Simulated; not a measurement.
# MgCdO: from a guess to a relaxed structure, part 2 of 3

The task: take a trial cell of MgCdO to zero force and stress.

DFT PBE, scalar-relativistic, plane waves, PAW.

**5. Spin check on a coarse mesh**

The input, input.yaml:

```yaml
crystal:
  lattice:
    - [3.7515830784, 0.0, 0.0]
    - [0.0, 3.7515830784, 0.0]
    - [0.0, 0.0, 3.7714476249]
  atoms:
    - { symbol: Mg, position: [0.0, 0.0, 0.5] }
    - { symbol: Cd, position: [0.5, 0.5, 0.0] }
    - { symbol: O, position: [0.0, 0.0, 0.0], spin: 1.0 }
basis:
  ecutwfc: 420
kpoints:
  mp_grid: { grid: [4, 4, 4] }
hamiltonian:
  xc: pbe
scf:
  occupations: { method: gaussian, width: 0.1 }
  lower_state_search: "off"
output:
  forces: true
  stress: true
  eigenvalues: true
  populations: true
magnetization:
  spin_polarized: true
```

The run is started by

```
$ dft run input.yaml --threads 1 --pin off --max-ram 2560MiB --backend cpu --events-out ev --progress --plain --runs-dir out
```

What it wrote, shortened:

```text
[...]
SCF converged after 15 iterations
Magnetization: -0.0000 μB (18.0000 up, 18.0000 down)
Absolute magnetization: 0.0000 μB (∫|ρ↑−ρ↓|, with the PAW one-centre terms)
Spin contamination: 0.0000 ħ² per cell (⟨S²⟩ above its minimum at these occupations)
Per-site moments (μB) at R_I (Å): [(2.3162947544639955e-8, 0.777861072635625), (2.294179354628154e-7, 1.094267556905054), (-6.998426596300941e-7, 0.777861072635625)]
[...]
       -0.372741       0.000000       0.000000
        0.000000      -0.372741       0.000000
        0.000000       0.000000      -0.454298
  P = ⅓ Tr σ = -0.3999 GPa (-3.999 kbar)
--- Band table (eV; the first three rows and the last of 36) ---
[... band rows left out ...]
[...]
--- Löwdin populations: 3 sites ---
  site symbol       q [e]    m [muB]
     0     Mg      8.7933     0.0000
     1     Cd     19.2220     0.0000
     2      O      7.3263    -0.0000
  spilling = 0.018288 (of n_electrons = 36.000000)
```

Run time: 2.6 s. Hardware: 1 thread of Intel Xeon 6975P-C (Granite Rapids), shared host; peak memory 0.36 GiB.

By site:

| atom | Löwdin electrons |
| --- | --- |
| Mg1 | 8.79 |
| Cd2 | 19.22 |
| O3 | 7.33 |

The Löwdin counts miss 0.66 of the 36 electrons, which the atomic orbitals do not span, so they are no charges.

The same cell is solved with trial moments on O. The largest site moment that stays is 0.00 μB and the cell's total 0.00 μB. The workflow keeps spin only above 0.25 μB on a site, so the next run goes without spin.

**6. Relaxation on the finer mesh**

The end of the coarse run is made exact in the group found at a tolerance of 0.06 Å and reduced to its primitive cell.

The input, input.yaml:

```yaml
crystal:
  lattice:
    - [3.7515830784, 0.0, 0.0]
    - [0.0, 3.7515830784, 0.0]
    - [0.0, 0.0, 3.7714476249]
  atoms:
    - { symbol: Mg, position: [0.0, 0.0, 0.5] }
    - { symbol: Cd, position: [0.5, 0.5, 0.0] }
    - { symbol: O, position: [0.0, 0.0, 0.0] }
basis:
  ecutwfc: 420
kpoints:
  mp_grid: { grid: [12, 12, 12] }
hamiltonian:
  xc: pbe
scf:
  occupations: { method: gaussian, width: 0.1 }
output:
  forces: true
  stress: true
  eigenvalues: true
  write_density: true
  write_potential: true
  elf: true
  volumetric_format: npy
relax:
  adjacent_minimum: "off"
  f_tol: 0.01
  max_steps: 80
  cell: { stress_tol: 0.05 }
```

The run is started by

```
$ dft run input.yaml --threads 1 --pin off --max-ram 2560MiB --backend cpu --events-out ev --progress --plain --runs-dir out
```

What it wrote:

```text
Warning: RAYON_NUM_THREADS=1 ignored (pool sized by the plan → 1); use --threads N
Engine: dft, x86_64-unknown-linux-gnu
Pseudopotentials: kind: paw
Pseudopotential: Mg, paw, valence charge 10, recommended cutoff 420 eV (normal), Mg.paw
Pseudopotential: Cd, paw, valence charge 20, recommended cutoff 420 eV (normal), Cd.paw
Pseudopotential: O, paw, valence charge 6, recommended cutoff 420 eV (normal), O.paw
Functional definition: PBE
  parameter kappa = 0.804
  parameter beta = 0.06672455060314922
  exchange = pbe_x(kappa = kappa, mu = beta*pi^2/3)
  correlation = pbe_c(beta = beta)
Crystal: 3 atoms, lattice volume = 53.081 Å³
Basis set: ecut = 420 eV, 1021 PW (Γ), exchange–correlation on 54×54×54 points (8 copies of the dense FFT grid, shifted against one another)
Bands: 22, of which v1, the nominal top of the filled ones, is band 18 counted from 1 (17 counted from 0)
Symmetry: 16 space group operations
Space group: P4/mmm (ITA 123), of the structure as read, at distance tolerance 3.8e-5 Å
k-points: 196 of 1728
Non-local potential: Mg, projectors of the file, l = 0: 3, l = 1: 2, l = 2: 1
Non-local potential: Cd, projectors of the file, l = 0: 3, l = 1: 2, l = 2: 2, l = 3: 1
Non-local potential: O, projectors of the file, l = 0: 2, l = 1: 2, l = 2: 1
PAW form: soft (Blöchl's): semilocal exchange-correlation on the pseudo side does not see the compensation charge
PAW one-centre angular grid: Mg, 110 points (default); XC on 64 Gauss nodes
PAW one-centre angular grid: Cd, 590 points (default); XC on 64 Gauss nodes
PAW one-centre angular grid: O, 110 points (default); XC on 64 Gauss nodes
Initial density: superposition of atomic densities (neutral atoms: chi_scale 0, normalization atom), corrected by the library's trained network
Initial wavefunctions: pseudopotential atomic-orbital guess
Functional: x = pbe(κ = 0.804, μ = 0.2195149727645171), c = pbe(β = 0.06672455060314922)
SCF iter   1: F=—  HF=-10746.134981 eV  |F-HF|=—  |Δ(HF+E_count)|=         —  Δρ=4.78e-3  dr2=1.06e-2  ethr=1.77e-3  ⟨swp⟩=5.4  Hψ=17727  notcnv=0
preconditioner: auto → Kerker (q_TF=auto, 2.557 Å⁻¹)  [metal: Δε(μ)=0.049 eV  Ē_g=11.744 eV  σ=0.100 eV  W_gap=0.26  n_scr=18 (ndim 8)  ℏωp=22.8 eV  f_vac=0.000  D(μ)=0.51/eV (n_scr^D=0)]
SCF iter   2: F=—  HF=-10746.134560 eV  |F-HF|=—  |Δ(HF+E_count)|=   4.21e-4  Δρ=2.05e-3  dr2=2.30e-3  ethr=2.96e-5  ⟨swp⟩=2.0  Hψ=7462  notcnv=0
SCF iter   3: F=—  HF=-10746.134388 eV  |F-HF|=—  |Δ(HF+E_count)|=   1.72e-4  Δρ=4.05e-4  dr2=9.98e-5  ethr=6.38e-6  ⟨swp⟩=2.0  Hψ=5185  notcnv=0
SCF iter   4: F=—  HF=-10746.134197 eV  |F-HF|=—  |Δ(HF+E_count)|=   1.92e-4  Δρ=1.79e-4  dr2=1.63e-5  ethr=2.77e-7  ⟨swp⟩=2.7  Hψ=6356  notcnv=0
SCF iter   5: F=—  HF=-10746.134196 eV  |F-HF|=—  |Δ(HF+E_count)|=   8.73e-7  Δρ=5.28e-5  dr2=2.03e-6  ethr=4.54e-8  ⟨swp⟩=2.5  Hψ=7273  notcnv=0
SCF iter   6: F=—  HF=-10746.134195 eV  |F-HF|=—  |Δ(HF+E_count)|=   1.32e-7  Δρ=1.98e-5  dr2=3.39e-7  ethr=5.63e-9  ⟨swp⟩=2.2  Hψ=6218  notcnv=0
SCF iter   7: F=-10746.134195 eV  HF=-10746.134195 eV  |F-HF|=1.77e-8  |Δ(HF+E_count)|=   8.00e-8  Δρ=5.92e-6  dr2=3.28e-8  ethr=2.78e-10  ⟨swp⟩=8.6  Hψ=26048  notcnv=0
SCF 1 converged in 7 iterations: F = -10746.134195 eV  dr2 = 3.28e-8
relax step   1: F+E_penalty+E_count = -10746.13419540 eV  Δ(F+E_penalty+E_count) = +0.000e0 eV  max|allowed force component| = 6.702e-29 eV/Å  Δτ_max = 0.0000 Å  P = -0.011 GPa  Ω = 53.081 Å³  (7 SCF iters, dr2 threshold 1.00e-7 eV, accepted)
Crystal: 3 atoms, lattice volume = 53.190 Å³
Initial density: handed on by an earlier stage of this run
Initial wavefunctions: those handed on with the density
iter 1 solved again at ethr=1.16e-7 eV; its pass at ethr=3.10e-3 eV (dr2=4.19e-5 eV) is discarded
SCF iter   1: F=—  HF=-10746.134318 eV  |F-HF|=—  |Δ(HF+E_count)|=         —  Δρ=2.08e-4  dr2=3.41e-5  ethr=1.16e-7  ⟨swp⟩=2.0  Hψ=21531  notcnv=0
preconditioner: auto → Kerker (q_TF=auto, 2.556 Å⁻¹)  [metal: Δε(μ)=0.022 eV  Ē_g=11.763 eV  σ=0.100 eV  W_gap=0.12  n_scr=18 (ndim 8)  ℏωp=22.8 eV  f_vac=0.000  D(μ)=0.51/eV (n_scr^D=0)]
SCF iter   2: F=—  HF=-10746.134104 eV  |F-HF|=—  |Δ(HF+E_count)|=   2.14e-4  Δρ=1.03e-4  dr2=1.15e-5  ethr=9.47e-8  ⟨swp⟩=1.9  Hψ=4506  notcnv=0
SCF iter   3: F=—  HF=-10746.134101 eV  |F-HF|=—  |Δ(HF+E_count)|=   2.94e-6  Δρ=2.90e-5  dr2=1.28e-6  ethr=3.19e-8  ⟨swp⟩=1.8  Hψ=4596  notcnv=0
iter 4 did not close the SCF: its close was put off for the readings that it lacked (scf_convergence_deferred on its scf_iter line)
SCF iter   4: F=-10746.134101 eV  HF=-10746.134101 eV  |F-HF|=2.09e-8  |Δ(HF+E_count)|=   4.24e-7  Δρ=1.01e-5  dr2=6.50e-8  ethr=3.55e-9  ⟨swp⟩=2.0  Hψ=4890  notcnv=0
iter 5 did not close the SCF: its close was put off for the readings that it lacked (scf_convergence_deferred on its scf_iter line)
SCF iter   5: F=-10746.134101 eV  HF=-10746.134101 eV  |F-HF|=8.27e-9  |Δ(HF+E_count)|=   7.25e-9  Δρ=4.40e-6  dr2=1.05e-8  ethr=1.81e-10  ⟨swp⟩=2.0  Hψ=7531  notcnv=0
SCF iter   6: F=-10746.134101 eV  HF=-10746.134101 eV  |F-HF|=2.93e-10  |Δ(HF+E_count)|=   2.56e-9  Δρ=1.14e-6  dr2=9.78e-10  ethr=2.93e-11  ⟨swp⟩=5.3  Hψ=24442  notcnv=0
SCF 2 converged in 6 iterations: F = -10746.134101 eV  dr2 = 9.78e-10
relax step   2: F+E_penalty+E_count = -10746.13410057 eV  Δ(F+E_penalty+E_count) = +9.483e-5 eV  max|allowed force component| = 8.513e-30 eV/Å  Δτ_max = 0.0000 Å  P = -0.070 GPa  Ω = 53.190 Å³  energy of the carried Pulay correction = -1.749e-4 eV  (6 SCF iters, dr2 threshold 1.44e-7 eV, accepted)
Crystal: 3 atoms, lattice volume = 53.188 Å³
iter 1 solved again at ethr=1.27e-6 eV; its pass at ethr=3.10e-3 eV (dr2=4.59e-4 eV) is discarded
SCF iter   1: F=—  HF=-10746.134353 eV  |F-HF|=—  |Δ(HF+E_count)|=         —  Δρ=8.02e-4  dr2=4.09e-4  ethr=1.27e-6  ⟨swp⟩=2.0  Hψ=21403  notcnv=0
preconditioner: auto → Kerker (q_TF=auto, 2.556 Å⁻¹)  [metal: Δε(μ)=0.034 eV  Ē_g=11.775 eV  σ=0.100 eV  W_gap=0.19  n_scr=18 (ndim 8)  ℏωp=22.8 eV  f_vac=0.000  D(μ)=0.51/eV (n_scr^D=0)]
SCF iter   2: F=—  HF=-10746.134297 eV  |F-HF|=—  |Δ(HF+E_count)|=   5.63e-5  Δρ=3.43e-4  dr2=9.94e-5  ethr=1.14e-6  ⟨swp⟩=1.7  Hψ=4482  notcnv=0
SCF iter   3: F=—  HF=-10746.134065 eV  |F-HF|=—  |Δ(HF+E_count)|=   2.32e-4  Δρ=7.87e-5  dr2=7.06e-6  ethr=2.76e-7  ⟨swp⟩=2.0  Hψ=4795  notcnv=0
SCF iter   4: F=—  HF=-10746.134063 eV  |F-HF|=—  |Δ(HF+E_count)|=   1.92e-6  Δρ=2.31e-5  dr2=4.34e-7  ethr=1.96e-8  ⟨swp⟩=2.0  Hψ=4761  notcnv=0
iter 5 did not close the SCF: its close was put off for the readings that it lacked (scf_convergence_deferred on its scf_iter line)
SCF iter   5: F=-10746.134063 eV  HF=-10746.134063 eV  |F-HF|=1.30e-8  |Δ(HF+E_count)|=   5.36e-8  Δρ=8.44e-6  dr2=3.22e-8  ethr=1.21e-9  ⟨swp⟩=2.0  Hψ=6267  notcnv=0
SCF iter   6: F=-10746.134063 eV  HF=-10746.134063 eV  |F-HF|=3.36e-9  |Δ(HF+E_count)|=   4.85e-9  Δρ=3.11e-6  dr2=6.40e-9  ethr=8.95e-11  ⟨swp⟩=5.8  Hψ=24802  notcnv=0
SCF 3 converged in 6 iterations: F = -10746.134063 eV  dr2 = 6.40e-9
relax step   3: F+E_penalty+E_count = -10746.13406315 eV  Δ(F+E_penalty+E_count) = +3.742e-5 eV  max|allowed force component| = 8.382e-30 eV/Å  Δτ_max = 0.0000 Å  P = +0.186 GPa  Ω = 53.188 Å³  energy of the carried Pulay correction = -1.702e-4 eV  (6 SCF iters, dr2 threshold 1.76e-7 eV, rejected (line search))
Crystal: 3 atoms, lattice volume = 53.248 Å³
iter 1 solved again at ethr=2.81e-7 eV; its pass at ethr=3.10e-3 eV (dr2=1.01e-4 eV) is discarded
SCF iter   1: F=—  HF=-10746.134313 eV  |F-HF|=—  |Δ(HF+E_count)|=         —  Δρ=3.93e-4  dr2=9.07e-5  ethr=2.81e-7  ⟨swp⟩=2.0  Hψ=21359  notcnv=0
preconditioner: auto → Kerker (q_TF=auto, 2.556 Å⁻¹)  [metal: Δε(μ)=0.020 eV  Ē_g=11.757 eV  σ=0.100 eV  W_gap=0.11  n_scr=18 (ndim 8)  ℏωp=22.8 eV  f_vac=0.000  D(μ)=0.51/eV (n_scr^D=0)]
SCF iter   2: F=—  HF=-10746.134101 eV  |F-HF|=—  |Δ(HF+E_count)|=   2.12e-4  Δρ=1.70e-4  dr2=2.14e-5  ethr=2.52e-7  ⟨swp⟩=1.9  Hψ=4586  notcnv=0
SCF iter   3: F=—  HF=-10746.134096 eV  |F-HF|=—  |Δ(HF+E_count)|=   4.77e-6  Δρ=3.65e-5  dr2=1.18e-6  ethr=5.95e-8  ⟨swp⟩=2.0  Hψ=4793  notcnv=0
SCF iter   4: F=—  HF=-10746.134084 eV  |F-HF|=—  |Δ(HF+E_count)|=   1.25e-5  Δρ=1.27e-5  dr2=8.67e-8  ethr=3.28e-9  ⟨swp⟩=2.0  Hψ=4862  notcnv=0
SCF iter   5: F=—  HF=-10746.134084 eV  |F-HF|=—  |Δ(HF+E_count)|=   6.11e-9  Δρ=6.15e-6  dr2=1.66e-8  ethr=2.41e-10  ⟨swp⟩=2.0  Hψ=7149  notcnv=0
SCF iter   6: F=—  HF=-10746.134084 eV  |F-HF|=—  |Δ(HF+E_count)|=  6.75e-10  Δρ=1.55e-6  dr2=1.42e-9  ethr=4.60e-11  ⟨swp⟩=2.0  Hψ=6755  notcnv=0
SCF iter   7: F=—  HF=-10746.134084 eV  |F-HF|=—  |Δ(HF+E_count)|=  2.67e-10  Δρ=4.28e-7  dr2=1.48e-10  ethr=3.94e-12  ⟨swp⟩=3.0  Hψ=7649  notcnv=0
SCF iter   8: F=-10746.134084 eV  HF=-10746.134084 eV  |F-HF|=1.64e-11  |Δ(HF+E_count)|=  1.27e-11  Δρ=1.46e-7  dr2=2.09e-11  ethr=1.00e-12  ⟨swp⟩=5.6  Hψ=17777  notcnv=0
SCF 4 converged in 8 iterations: F = -10746.134084 eV  dr2 = 2.09e-11
relax step   4: F+E_penalty+E_count = -10746.13408350 eV  Δ(F+E_penalty+E_count) = +1.707e-5 eV  max|allowed force component| = 2.550e-29 eV/Å  Δτ_max = 0.0000 Å  P = -0.001 GPa  Ω = 53.248 Å³  energy of the carried Pulay correction = -2.670e-4 eV  (8 SCF iters, accepted)
Initial wavefunctions: pseudopotential atomic-orbital guess (no wavefunctions were taken with the density)
iter 1 solved again at ethr=6.65e-8 eV; its pass at ethr=3.10e-3 eV (dr2=2.39e-5 eV) is discarded
SCF iter   1: F=—  HF=-10746.134551 eV  |F-HF|=—  |Δ(HF+E_count)|=         —  Δρ=4.40e-5  dr2=6.23e-8  ethr=6.65e-8  ⟨swp⟩=3.1  Hψ=29223  notcnv=0
preconditioner: auto → Kerker (q_TF=auto, 2.556 Å⁻¹)  [metal: Δε(μ)=0.019 eV  Ē_g=11.759 eV  σ=0.100 eV  W_gap=0.11  n_scr=18 (ndim 8)  ℏωp=22.8 eV  f_vac=0.000  D(μ)=0.51/eV (n_scr^D=0)]
SCF iter   2: F=—  HF=-10746.134349 eV  |F-HF|=—  |Δ(HF+E_count)|=   2.02e-4  Δρ=2.25e-5  dr2=1.35e-8  ethr=1.73e-10  ⟨swp⟩=3.0  Hψ=9409  notcnv=0
SCF iter   3: F=—  HF=-10746.134351 eV  |F-HF|=—  |Δ(HF+E_count)|=   1.85e-6  Δρ=5.53e-6  dr2=1.21e-9  ethr=3.74e-11  ⟨swp⟩=2.0  Hψ=7141  notcnv=0
SCF iter   4: F=—  HF=-10746.134351 eV  |F-HF|=—  |Δ(HF+E_count)|=   1.11e-7  Δρ=6.88e-7  dr2=6.47e-11  ethr=3.36e-12  ⟨swp⟩=2.0  Hψ=6442  notcnv=0
iter 5 did not close the SCF: its close was put off for the readings that it lacked (scf_convergence_deferred on its scf_iter line)
SCF iter   5: F=-10746.134351 eV  HF=-10746.134351 eV  |F-HF|=1.09e-11  |Δ(HF+E_count)|=  9.75e-10  Δρ=1.11e-7  dr2=8.32e-12  ethr=1.00e-12  ⟨swp⟩=1.0  Hψ=4312  notcnv=0
iter 6 did not close the SCF: its close was put off for the readings that it lacked (scf_convergence_deferred on its scf_iter line)
SCF iter   6: F=-10746.134351 eV  HF=-10746.134351 eV  |F-HF|=9.09e-12  |Δ(HF+E_count)|=  1.46e-11  Δρ=3.71e-8  dr2=1.90e-12  ethr=1.00e-12  ⟨swp⟩=1.0  Hψ=4312  notcnv=0
iter 7 did not close the SCF: its close was put off for the readings that it lacked (scf_convergence_deferred on its scf_iter line)
SCF iter   7: F=-10746.134351 eV  HF=-10746.134351 eV  |F-HF|=3.64e-12  |Δ(HF+E_count)|=  3.64e-12  Δρ=1.86e-8  dr2=1.15e-13  ethr=1.00e-12  ⟨swp⟩=1.0  Hψ=4312  notcnv=0
iter 8 did not close the SCF: its close was put off for the readings that it lacked (scf_convergence_deferred on its scf_iter line)
SCF iter   8: F=-10746.134351 eV  HF=-10746.134351 eV  |F-HF|=1.82e-12  |Δ(HF+E_count)|=  1.82e-12  Δρ=3.54e-9  dr2=4.33e-15  ethr=1.00e-12  ⟨swp⟩=1.0  Hψ=4312  notcnv=0
SCF iter   9: F=-10746.134351 eV  HF=-10746.134351 eV  |F-HF|=5.46e-12  |Δ(HF+E_count)|=  1.82e-12  Δρ=8.04e-10  dr2=3.47e-16  ethr=1.00e-12  ⟨swp⟩=2.9  Hψ=11958  notcnv=0
SCF 5 converged in 9 iterations: F = -10746.134351 eV  dr2 = 3.47e-16
relax step   5: F+E_penalty+E_count = -10746.13435134 eV  Δ(F+E_penalty+E_count) = -2.678e-4 eV  max|allowed force component| = 6.761e-29 eV/Å  Δτ_max = 0.0000 Å  P = +0.007 GPa  Ω = 53.248 Å³  stress off target by 1.20e-2 GPa  SCF on the basis re-selected at this cell (its energy is not comparable with the rows above)  (9 SCF iters)
basis re-selected at this cell: Δ(F+E_penalty+E_count) = -2.678e-4 eV, ΔP = +0.008 GPa vs the last step (what re-selecting the basis moved, of the pressure what is left beyond the Pulay correction that the steps carried, after the strain that the cell walked since its last selection, with what the two solves' SCF thresholds leave and, on support functions, any second-order correction that the steps lacked; it is no measure of the basis error at this ecutwfc). This SCF's stress stands 1.20e-2 GPa from its target on what of the cell is left free (relax.cell.stress_tol is 5.00e-2 GPa) and its largest allowed force component is 6.76e-29 eV/Å (relax.f_tol is 1.00e-2 eV/Å): within both
SCF converged after 9 iterations
Free energy (F): -10746.134351 eV
Harris-Foulkes:  -10746.134351 eV  (|F-HF|=5.46e-12)
Internal energy: -10746.131805 eV  (E = F + TS)
E sigma→0 (E₀):  -10746.133078 eV
Entropy (-TS):   -0.002546 eV (-0.849 meV/atom)
Fermi energy:    8.847275 eV
--- Per-component energies (eV) ---
  E_band       = -816.555802
  E_kinetic    = 755.546860
  E_local      = -5310.788641  (includes V_loc(G=0)·N_el)
  E_nonlocal   = 176.458186
  E_hartree    = 2259.153853
  E_xc         = -279.361416
  E_vxc        = -352.935924  (∫ρ·V_xc dr)
  E_paw        = -4533.205577  (= ΣΔE_a)
  E_vpaw       = -603.146405  (= ΣTr[D̂ρ^β])
  E_aug_tail   = 0.002417  (compensation charges beyond the density's cutoff)
  E_ewald      = -3813.937486
  E_smearing   = -0.002546  (= −TS)
  E_closure    = -0.000000  (closes the sum)
  Σ components = -10746.134351   (vs F -10746.134351, Δ=0.00e0)
--- Forces (eV/Å), atoms counted from 1 ---
  atom   1  Mg    -0.00000000     0.00000000     0.00000000
  atom   2  Cd     0.00000000     0.00000000     0.00000000
  atom   3  O     -0.00000000     0.00000000     0.00000000
  max |Σ_I F_I| component: 1.00e-28 eV/Å
--- Stress (GPa, compression-positive) ---
        0.011973       0.000000       0.000000
        0.000000       0.011973       0.000000
        0.000000       0.000000      -0.003957
  P = ⅓ Tr σ = 0.0067 GPa (0.067 kbar)
--- Band table (eV; the first three rows and the last of 196) ---
  k-point 0: bands = ["-93.5102", "-66.4969", "-54.5789", "-54.5692", "-54.5692", "-33.3177", "-33.3177", "-33.1348", "-9.3440", "0.4031", "0.4528", "0.6535", "0.6535", "0.6859", "4.2438", "4.6909", "5.4530", "5.4530", "14.2914", "14.5630", "14.9901", "15.1048"]
  k-point 1: bands = ["-93.5102", "-66.4969", "-54.5790", "-54.5692", "-54.5692", "-33.3176", "-33.3176", "-33.1353", "-9.3299", "0.4050", "0.4729", "0.6467", "0.6467", "0.6866", "4.0813", "4.8593", "5.4610", "5.4610", "13.3415", "14.6121", "15.1494", "15.1494"]
  k-point 2: bands = ["-93.5102", "-66.4969", "-54.5792", "-54.5691", "-54.5691", "-33.3175", "-33.3175", "-33.1368", "-9.2909", "0.4103", "0.5284", "0.6284", "0.6284", "0.6886", "3.7928", "5.1855", "5.4826", "5.4826", "12.0999", "14.7579", "15.2783", "15.2783"]
  k-point 195: bands = ["-93.5101", "-66.4967", "-54.5800", "-54.5702", "-54.5702", "-33.3193", "-33.3193", "-33.1425", "-8.9991", "0.4118", "0.4118", "0.7941", "0.8032", "0.8117", "4.0245", "4.6175", "4.6175", "9.4923", "10.0951", "11.4512", "11.4512", "14.8675"]
--- Relaxed structure (4 steps of the walk, 3 accepted, 1 SCFs on fresh bases) ---
  F+E_penalty+E_count = -10746.13435134 eV   max|allowed force component| = 6.761e-29 eV/Å   (the final SCF, on the basis selected at the relaxed cell)
  cell:  # Å, volume = 53.2480 Å³
    - [3.760789956295591, 0.0, 0.0]
    - [0.0, 3.760789956295591, 0.0]
    - [0.0, 0.0, 3.7648295986892455]
  atoms:
    - { symbol: Mg, position: [1.6711087222035632e-38, -7.311100659640588e-39, 0.5] }
    - { symbol: Cd, position: [0.5, 0.5, 0.0] }
    - { symbol: O, position: [6.684434888814253e-38, -4.177771805508908e-39, 0.0] }
```

Run time: 34 s. Hardware: 1 thread of Intel Xeon 6975P-C (Granite Rapids), shared host; peak memory 0.5 GiB.

Relaxation path:

```csv
step,E - E(step 1) (eV/cell),largest force component (eV/Å),pressure (GPa),volume (Å³)
1,0.0000,0.0000,-0.01,53.08
2,0.0001,0.0000,-0.07,53.19
3,0.0001,0.0000,0.19,53.19
4,0.0001,0.0000,0.00,53.25
5,-0.0002,0.0000,0.01,53.25
```

Step 1 is the start. Step 5 repeats the geometry before it on a plane-wave basis chosen anew for that cell, so its energy need not be comparable with the rows above. Step 3 was tried and not accepted.

|  | before | after | change |
| --- | --- | --- | --- |
| a (Å) | 3.752 | 3.761 | +0.2 % |
| b (Å) | 3.752 | 3.761 | +0.2 % |
| c (Å) | 3.771 | 3.765 | -0.2 % |
| volume (Å³/atom) | 17.69 | 17.75 | +0.3 % |
| shortest distance (Å) | 1.886 | 1.882 | -0.2 % |
| space group (0.01 Å) | P4/mmm | P4/mmm | same |

Forces and stress were held to the start's 16 operations: a distortion of lower symmetry was not tested.

Density in a lattice plane of the grid's cell (edges 3.76 and 3.76 Å, at 1.000 of the third edge), which holds Mg and O.

Values in e/Å³, 12 rows by 12 columns:
```
 5.63  3.73  1.21  0.34  0.12  0.07  0.06  0.07  0.12  0.34  1.21  3.73
 1.93  1.32  0.56  0.21  0.09  0.06  0.05  0.06  0.09  0.21  0.56  1.32
 0.59  0.46  0.25  0.13  0.07  0.05  0.05  0.05  0.07  0.13  0.25  0.46
 2.03  0.98  0.21  0.09  0.06  0.05  0.05  0.05  0.06  0.09  0.21  0.98
15.32  7.24  0.70  0.10  0.06  0.05  0.05  0.05  0.06  0.10  0.70  7.24
29.28 14.35  1.43  0.12  0.05  0.05  0.05  0.05  0.05  0.12  1.43 14.35
15.32  7.24  0.70  0.10  0.06  0.05  0.05  0.05  0.06  0.10  0.70  7.24
 2.03  0.98  0.21  0.09  0.06  0.05  0.05  0.05  0.06  0.09  0.21  0.98
 0.59  0.46  0.25  0.13  0.07  0.05  0.05  0.05  0.07  0.13  0.25  0.46
 1.93  1.32  0.56  0.21  0.09  0.06  0.05  0.06  0.09  0.21  0.56  1.32
 5.63  3.73  1.21  0.34  0.12  0.07  0.06  0.07  0.12  0.34  1.21  3.73
 7.66  5.39  1.72  0.42  0.13  0.07  0.06  0.07  0.13  0.42  1.72  5.39
```
Columns run along the first of these edges and rows up along the second, over one cell in 12 and 12 even steps from the bottom left corner. Atoms in the plane (fractional): Mg at (0.00, 0.50), O at (0.00, 0.00).

ELF in the same plane.

Values, 12 rows by 12 columns:
```
0.64 0.76 0.79 0.54 0.20 0.08 0.06 0.08 0.20 0.54 0.79 0.76
0.83 0.82 0.71 0.42 0.15 0.08 0.07 0.08 0.15 0.42 0.71 0.82
0.36 0.35 0.32 0.22 0.12 0.09 0.10 0.09 0.12 0.22 0.32 0.35
0.22 0.16 0.06 0.06 0.10 0.13 0.14 0.13 0.10 0.06 0.06 0.16
0.34 0.40 0.23 0.03 0.09 0.19 0.20 0.19 0.09 0.03 0.23 0.40
0.19 0.36 0.34 0.04 0.09 0.20 0.23 0.20 0.09 0.04 0.34 0.36
0.34 0.40 0.23 0.03 0.09 0.19 0.20 0.19 0.09 0.03 0.23 0.40
0.22 0.16 0.06 0.06 0.10 0.13 0.14 0.13 0.10 0.06 0.06 0.16
0.36 0.35 0.32 0.22 0.12 0.09 0.10 0.09 0.12 0.22 0.32 0.35
0.83 0.82 0.71 0.42 0.15 0.08 0.07 0.08 0.15 0.42 0.71 0.82
0.64 0.76 0.79 0.54 0.20 0.08 0.06 0.08 0.20 0.54 0.79 0.76
0.24 0.60 0.80 0.59 0.22 0.07 0.06 0.07 0.22 0.59 0.80 0.60
```
Columns run along the first of these edges and rows up along the second, over one cell in 12 and 12 even steps from the bottom left corner. Atoms in the plane (fractional): Mg at (0.00, 0.50), O at (0.00, 0.00).

Both are smooth fields of the valence electrons: close to the nuclei they are not physical.

Outside the cores ELF peaks at 0.85 in the shell around O, 0.6 Å from O; 0.59 between the atoms, 1.9 Å from Cd.

[end of part 2 of 3]
